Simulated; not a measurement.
**Li6CaN2: a trial structure relaxed**

Aim: relax a trial structure of Li6CaN2 and see where it ends.

Program: an electronic-structure code. Level of theory: DFT PBE, scalar-relativistic, plane waves, PAW. These are calculated values, not measurements.

### Step 1. The structure to begin with

It takes space group P312 (No. 149, trigonal). Conventional cell: a = 5.182 Å, b = 5.182 Å, c = 5.045 Å, α = 90.00°, β = 90.00°, γ = 120.00°. Li (site symmetry 1) has 2 N at 1.87 to 2.10 Å as nearest neighbours. Around Ca (site symmetry 32) lie 6 Li at 2.66 Å and 3 N at 2.99 Å. N (site symmetry 32) has 6 Li at 1.87 Å as nearest neighbours. N (site symmetry 32) is surrounded by 6 Li at 2.10 Å and 3 Ca at 2.99 Å.

Structure file:

```xyz
9
Lattice="5.1817 0.0000 0.0000 -2.5908 4.4875 0.0000 0.0000 0.0000 5.0447" Properties=species:S:1:pos:R:3 pbc="T T T"
Li   -1.4207    2.5447    1.3887
Li    1.0975    1.9848    1.3887
Li    0.3232    4.4455    1.3887
Li   -1.0975    1.9848    3.6560
Li    1.4207    2.5447    3.6560
Li   -0.3232    4.4455    3.6560
Ca    0.0000    0.0000    0.0000
N     0.0000    2.9917    2.5224
N     2.5908    1.4958    0.0000
```

Recipe of the guess: 6-connected net, bridging atoms on its edges, bridges bent, guests in its cages (P312, No. 149). Lengths come from tabulated atomic sizes and are only a guess.

### Step 2. The guess as it stands, on a coarse mesh

input.yaml

```yaml
crystal:
  lattice:
    - [5.18169632, 0.0, 0.0]
    - [-2.59084816, 4.48748065, 0.0]
    - [0.0, 0.0, 5.04473113]
  atoms:
    - { symbol: Li, position: [0.0093537, 0.56705598, 0.27527735] }
    - { symbol: Li, position: [0.43294402, 0.44229772, 0.27527735] }
    - { symbol: Li, position: [0.55770228, 0.9906463, 0.27527735] }
    - { symbol: Li, position: [0.0093537, 0.44229772, 0.72472265] }
    - { symbol: Li, position: [0.55770228, 0.56705598, 0.72472265] }
    - { symbol: Li, position: [0.43294402, 0.9906463, 0.72472265] }
    - { symbol: Ca, position: [0.0, 0.0, 0.0] }
    - { symbol: "N", position: [0.33333333, 0.66666667, 0.5] }
    - { symbol: "N", position: [0.66666667, 0.33333333, 0.0] }
basis:
  ecutwfc: 420
kpoints:
  mp_grid: { grid: [6, 6, 4] }
hamiltonian:
  xc: pbe
scf:
  occupations: { method: gaussian, width: 0.1 }
  lower_state_search: "off"
output:
  forces: true
  stress: true
  eigenvalues: true
```

Command:

```sh
$ dft run input.yaml --threads 1 --pin off --max-ram 2560MiB --backend cpu --events-out ev --progress --plain --runs-dir out
```

The program printed, shortened:

```text
Warning: RAYON_NUM_THREADS=1 ignored (pool sized by the plan → 1); use --threads N
[...]
Pseudopotentials: kind: paw
Pseudopotential: Li, paw, valence charge 3, recommended cutoff 420 eV (normal), Li.paw
Pseudopotential: Ca, paw, valence charge 10, recommended cutoff 420 eV (normal), Ca.paw
Pseudopotential: N, paw, valence charge 5, recommended cutoff 420 eV (normal), N.paw
Functional definition: PBE
[...]
Crystal: 9 atoms, lattice volume = 117.304 Å³
Basis set: ecut = 420 eV, 2303 PW (Γ), exchange–correlation on 72×72×72 points (8 copies of the dense FFT grid, shifted against one another)
Bands: 28, of which v1, the nominal top of the filled ones, is band 19 counted from 1 (18 counted from 0)
Symmetry: 6 space group operations
[...]
Fermi energy:    5.237803 eV
[...]
--- Forces (eV/Å), atoms counted from 1 ---
  atom   1  Li    -0.13192564    -0.51998725    -0.17622752
  atom   2  Li     0.51628499     0.14574267    -0.17622752
  atom   3  Li    -0.38435935     0.37424458    -0.17622752
  atom   4  Li    -0.51628499     0.14574267     0.17622752
  atom   5  Li     0.13192564    -0.51998725     0.17622752
  atom   6  Li     0.38435935     0.37424458     0.17622752
  atom   7  Ca    -0.00000000     0.00000000     0.00000000
  atom   8  N     -0.00000000    -0.00000000     0.00000000
[...]
--- Stress (GPa, compression-positive) ---
        4.402785      -0.000000       0.000000
        0.000000       4.402785       0.000000
        0.000000       0.000000       3.844294
  P = ⅓ Tr σ = 4.2166 GPa (42.166 kbar)
--- Band table (eV; the first three rows and the last of 24) ---
[... band rows left out ...]
[...]
```

Wall time 5.4 s (1 thread of Intel Xeon Platinum 8488C (Sapphire Rapids), shared host); peak memory 0.42 GiB.

From the probe: pressure 4.2 GPa, largest force 0.56 eV/Å, gap on this mesh none (metal). A cheap, loose relaxation comes first.

### Step 3. Spin check on a coarse mesh

Edit input.yaml of step 2 so:

```diff
@@ -13,4 +13,4 @@
     - { symbol: Ca, position: [0.0, 0.0, 0.0] }
-    - { symbol: "N", position: [0.33333333, 0.66666667, 0.5] }
-    - { symbol: "N", position: [0.66666667, 0.33333333, 0.0] }
+    - { symbol: "N", position: [0.33333333, 0.66666667, 0.5], spin: 1.0 }
+    - { symbol: "N", position: [0.66666667, 0.33333333, 0.0], spin: 1.0 }
 basis:
@@ -28 +28,4 @@
   eigenvalues: true
+  populations: true
+magnetization:
+  spin_polarized: true
```

Command:

```sh
$ dft run input.yaml --threads 1 --pin off --max-ram 2560MiB --backend cpu --events-out ev --progress --plain --runs-dir out
```

The program printed, shortened:

```text
[...]
SCF converged after 20 iterations
Magnetization: 0.0000 μB (19.0000 up, 19.0000 down)
Absolute magnetization: 0.0000 μB (∫|ρ↑−ρ↓|, with the PAW one-centre terms)
Spin contamination: 0.0000 ħ² per cell (⟨S²⟩ above its minimum at these occupations)
[...]
Free energy (F): -3813.260313 eV
[...]
E sigma→0 (E₀):  -3813.251240 eV
Entropy (-TS):   -0.018148 eV (-2.016 meV/atom)
Fermi energy:    5.237792 eV
[...]
--- Band table (eV; the first three rows and the last of 48) ---
[...]
--- Löwdin populations: 9 sites ---
  site symbol       q [e]    m [muB]
     0     Li      2.4754     0.0000
     1     Li      2.4754     0.0000
     2     Li      2.4754     0.0000
     3     Li      2.4754     0.0000
     4     Li      2.4754     0.0000
     5     Li      2.4754     0.0000
     6     Ca      8.7445     0.0000
     7      N      6.6176     0.0000
     8      N      6.5261    -0.0000
  spilling = 0.033138 (of n_electrons = 38.000000)
```

Run time: 22 s. Hardware: 1 thread of Intel Xeon Platinum 8488C (Sapphire Rapids), shared host; peak memory 0.47 GiB.

By site:

| atom | Löwdin electrons |
| --- | --- |
| Li1 | 2.48 |
| Li2 | 2.48 |
| Li3 | 2.48 |
| Li4 | 2.48 |
| Li5 | 2.48 |
| Li6 | 2.48 |
| Ca7 | 8.74 |
| N8 | 6.62 |
| N9 | 6.53 |

The Löwdin counts miss 1.26 of the 38 electrons, which the atomic orbitals do not span, so they are no charges.

The same cell is solved with trial moments on N. The largest site moment that stays is 0.00 μB and the cell's total 0.00 μB. The workflow keeps spin only above 0.25 μB on a site, so the next run goes without spin.

[end of part 1 of 3]
